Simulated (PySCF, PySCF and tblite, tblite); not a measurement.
# C4H4F2Se: conformers and averaged spectra, part 4 of 4

PySCF and tblite. Atoms count from 0. Earlier steps stand in the parts before.

## 21. Shieldings, conformer 4: KT2/cc-pVDZ

The job: settings as JSON, then the geometry in Å.

```
{"job": {"xc": "KT2", "basis": "cc-pVDZ", "kind": "nmr", "pop": false}, "charge": 0, "multiplicity": 1}
C      2.257402     1.034063    -0.101719
C      1.403696     0.194057    -0.040879
C      0.353136    -0.822286     0.043295
F      0.671469    -1.706480     1.029143
F      0.328982    -1.538271    -1.109801
C     -1.025967    -0.270236     0.319743
Se    -1.439596     1.002103    -1.102721
H      3.010425     1.775032    -0.157694
H     -1.728457    -1.100633     0.328314
H     -1.023827     0.207678     1.296736
H     -2.801839     1.227643    -0.663758
```

Output:

```text
coarse grid: 48544 points
cycle   1  E = -2770.4978802100  dE =  1.390e-01  |g| = 8.919e-01  |ddm| = 6.764e+00
cycle   2  E = -2770.1957338666  dE =  3.021e-01  |g| = 1.620e+00  |ddm| = 3.551e+00
cycle   3  E = -2770.6314590352  dE = -4.357e-01  |g| = 2.285e-01  |ddm| = 2.273e+00
cycle   4  E = -2770.6399427261  dE = -8.484e-03  |g| = 1.424e-01  |ddm| = 4.746e-01
cycle   5  E = -2770.6449383134  dE = -4.996e-03  |g| = 4.654e-02  |ddm| = 2.190e-01
cycle   6  E = -2770.6454849133  dE = -5.466e-04  |g| = 9.824e-03  |ddm| = 7.771e-02
cycle   7  E = -2770.6455112973  dE = -2.638e-05  |g| = 2.900e-03  |ddm| = 2.091e-02
cycle   8  E = -2770.6455135147  dE = -2.217e-06  |g| = 7.923e-04  |ddm| = 6.253e-03
final grid: 102608 points
cycle   9  E = -2770.6455066123  dE =  2.293e-07  |g| = 1.261e-03  |ddm| = 5.020e-03
cycle  10  E = -2770.6455055095  dE =  1.103e-06  |g| = 2.372e-03  |ddm| = 6.166e-03
cycle  11  E = -2770.6455069230  dE = -1.414e-06  |g| = 6.421e-04  |ddm| = 4.135e-03
cycle  12  E = -2770.6455070299  dE = -1.069e-07  |g| = 8.253e-05  |ddm| = 8.011e-04
cycle  13  E = -2770.6455070317  dE = -1.785e-09  |g| = 1.455e-05  |ddm| = 1.408e-04
cycle  14  E = -2770.6455070317  dE = -3.547e-11  |g| = 4.149e-06  |ddm| = 2.876e-05
converged SCF energy = -2770.6455070317

GIAO shielding tensors (ppm)
atom      isotropic    diamagn.    paramagn.     s11        s22        s33       span
  0 C      126.935     266.169    -139.234     69.863     75.426    235.516    165.653
  1 C      128.471     251.276    -122.805     45.338     47.131    292.946    247.608
  2 C       82.770     243.239    -160.470     65.386     86.324     96.599     31.213
  3 F      267.239     469.850    -202.611    163.150    303.328    335.239    172.088
  4 F      272.853     471.162    -198.309    171.889    298.773    347.897    176.008
  5 C      161.560     250.985     -89.425    138.889    162.847    182.945     44.057
  6 Se    1979.577    2996.033   -1016.456   1682.380   1845.207   2411.145    728.766
  7 H       29.237      34.802      -5.565     24.437     24.923     38.351     13.914
  8 H       28.638      30.344      -1.706     23.103     27.883     34.926     11.823
  9 H       28.670      31.004      -2.334     23.363     27.681     34.965     11.602
 10 H       29.896      29.119       0.777     20.454     26.003     43.230     22.777
```

Wall time 23 s (1 thread of Arm Neoverse V1, shared host); peak memory 0.71 GiB.

In short: HOMO -5.47 eV, LUMO -1.04 eV; dipole 1.87 D.

## 22. Single-point energy, conformer 4: revPBE/def2-SVPD

The job, as its differences from that of step 21:

```diff
@@ -1,2 +1,2 @@
-{"job": {"xc": "KT2", "basis": "cc-pVDZ", "kind": "nmr", "pop": false}, "charge": 0, "multiplicity": 1}
+{"job": {"xc": "revPBE", "basis": "def2-SVPD", "kind": "sp"}, "charge": 0, "multiplicity": 1}
 C      2.257402     1.034063    -0.101719
```

Output:

```text
coarse grid: 48544 points
cycle   1  E = -2755.0373381948  dE = -3.085e-02  |g| = 7.396e-01  |ddm| = 1.010e+01
cycle   2  E = -2754.8443221721  dE =  1.930e-01  |g| = 1.291e+00  |ddm| = 3.083e+00
cycle   3  E = -2755.1265145207  dE = -2.822e-01  |g| = 2.418e-01  |ddm| = 1.777e+00
cycle   4  E = -2755.1355892144  dE = -9.075e-03  |g| = 1.430e-01  |ddm| = 4.433e-01
cycle   5  E = -2755.1405480108  dE = -4.959e-03  |g| = 3.658e-02  |ddm| = 1.962e-01
cycle   6  E = -2755.1408538721  dE = -3.059e-04  |g| = 8.753e-03  |ddm| = 6.779e-02
cycle   7  E = -2755.1408713591  dE = -1.749e-05  |g| = 2.814e-03  |ddm| = 1.686e-02
cycle   8  E = -2755.1408735572  dE = -2.198e-06  |g| = 7.242e-04  |ddm| = 5.537e-03
final grid: 102608 points
cycle   9  E = -2755.1408541827  dE =  1.501e-07  |g| = 1.216e-03  |ddm| = 1.300e-02
cycle  10  E = -2755.1408532640  dE =  9.187e-07  |g| = 2.253e-03  |ddm| = 5.383e-03
cycle  11  E = -2755.1408545240  dE = -1.260e-06  |g| = 2.655e-04  |ddm| = 3.431e-03
cycle  12  E = -2755.1408545408  dE = -1.682e-08  |g| = 8.065e-05  |ddm| = 4.195e-04
cycle  13  E = -2755.1408545426  dE = -1.808e-09  |g| = 1.314e-05  |ddm| = 1.118e-04
cycle  14  E = -2755.1408545426  dE = -3.638e-11  |g| = 3.833e-06  |ddm| = 2.105e-05
converged SCF energy = -2755.1408545426
```

It took 26 s on 1 thread of Arm Neoverse V1, shared host; peak memory 0.59 GiB.

This run: HOMO -5.62 eV, LUMO -1.31 eV; dipole 1.98 D.

## 23. Boltzmann average: properties at KT2/cc-pVDZ

The job: settings as JSON, then the geometry in Å.

```
{"job": {"study": "conf", "smiles": "C#CC(F)(F)C[SeH]", "search": {"seed": 7445, "n_embed": 90, "ff_keep": 18, "window": 3.0, "nmax": 8, "temps": [220, 260, 298.15, 340, 380], "t_ref": 298.15, "order": 0.0005}, "level": {"nmr": {"xc": "KT2", "basis": "cc-pVDZ"}, "sp": {"xc": "revPBE", "basis": "def2-SVPD"}, "alter": {"geometry": "GFN1-xTB"}, "change": "KT2/cc-pVDZ; energies revPBE/def2-SVPD; GFN1-xTB geometries", "top": 4}, "kind": "conf"}, "charge": 0, "multiplicity": 1}
C      2.205372     0.199658     0.628739
C      1.120429    -0.275638     0.439708
C     -0.204985    -0.846370     0.189649
F     -0.838203    -1.045812     1.373119
F     -0.053048    -2.079417    -0.370161
C     -1.084687    -0.012584    -0.718850
Se    -1.522256     1.719083     0.051813
H      3.163252     0.614863     0.799978
H     -0.601249     0.082660    -1.688299
H     -2.028799    -0.536926    -0.844242
H     -0.150403     2.183154     0.112582
```

Output:

```text
conformer  sym    E(xTB)   E(DFT)   G(298.15 K)  weight  dipole/D
    1     C1      0.000    0.000    0.121   0.3993    1.367
    2     C1      0.872    0.983    0.979   0.0937    2.524
    3     C1      1.146    0.170    0.000   0.4895    2.061
    4     C1      1.402    2.320    1.973   0.0175    1.980

mean shielding (ppm) by class
class atoms           220 K      260 K   298.15 K      340 K      380 K
  0 C  0            128.095    128.098    128.098    128.096    128.092
  1 C  1            128.345    128.319    128.297    128.276    128.259
  2 C  2             81.801     81.895     81.979     82.063     82.134
  3 F  3,4          275.096    275.181    275.248    275.302    275.338
  4 C  5            160.675    160.638    160.607    160.579    160.557
  5 Se 6           1965.342   1966.513   1967.568   1968.624   1969.527
  6 H  7             29.315     29.314     29.314     29.313     29.312
  7 H  8,9           29.007     29.002     28.997     28.991     28.985
  8 H  10            29.586     29.588      29.59     29.593     29.596
```

Against the first level, at 298 K (shieldings, ppm; largest changes first):

```csv
atoms,PBE0/pcSseg-1,KT2/cc-pVDZ,change
Se6,1846,1968,+122
C0,101.1,128.1,+27.0
C1,106.4,128.3,+21.9
C2,67.9,82.0,+14.1
C5,148.1,160.6,+12.5
"F3, F4",273.5,275.2,+1.8
H10,29.24,29.59,+0.35
"H8, H9",28.73,29.00,+0.27
H7,29.42,29.31,-0.10
```

Weights: from PBE0/pcSseg-1 energies 1: 41 %, 2: 13 %, 3: 45 %, 4: 2 %, 5: 0 %; from revPBE/def2-SVPD energies 1: 40 %, 2: 9 %, 3: 49 %, 4: 2 % (with a dispersion term where the level has one and the same thermal terms, so they don't follow from the SCF energies alone).

## 24. Summary of results

The summary covers parts 1 to 4.

| quantity | value |
| --- | --- |
| conformers | 5; the first in weight is no. 3 (C1), 45 % at 298 K |
| root-mean-square dipole | 2.18 D |
| averaged ¹³C shifts (PBE0/pcSseg-1) | 119.0, 85.9, 80.5, 38.8 ppm |
| averaged ¹H shifts (PBE0/pcSseg-1) | 2.99, 2.47, 2.30 ppm |
| averaged ¹⁹F shifts (PBE0/pcSseg-1) | -102.5 ppm |

What this shows: At 298 K conformer 3 holds 45 % of the ensemble (46 % at 220 K, 43 % at 380 K). It is not the lowest in DFT energy (no. 1 is): thermal terms favour it. Among conformers over 5 %, C2 differs by 5.1 ppm, while the average moves by 0.4 ppm from 220 to 380 K. Among vicinal couplings, F3–H9 differs most between the conformers listed (4.5 for no. 3, 3.5 for no. 1, 23.6 for no. 2; average 6.6 Hz). Protons on O, N, S or Se exchange and bind to solvent, so their values hold for the lone molecule only. Spin-orbit coupling is left out, which matters at and beside the heavy atoms. Going from PBE0/pcSseg-1 to KT2/cc-pVDZ moves Se6 most, by 122 ppm of raw shielding (the geometries differ too); the energies behind both averages, dispersion terms included where typed, rank the same conformer first.
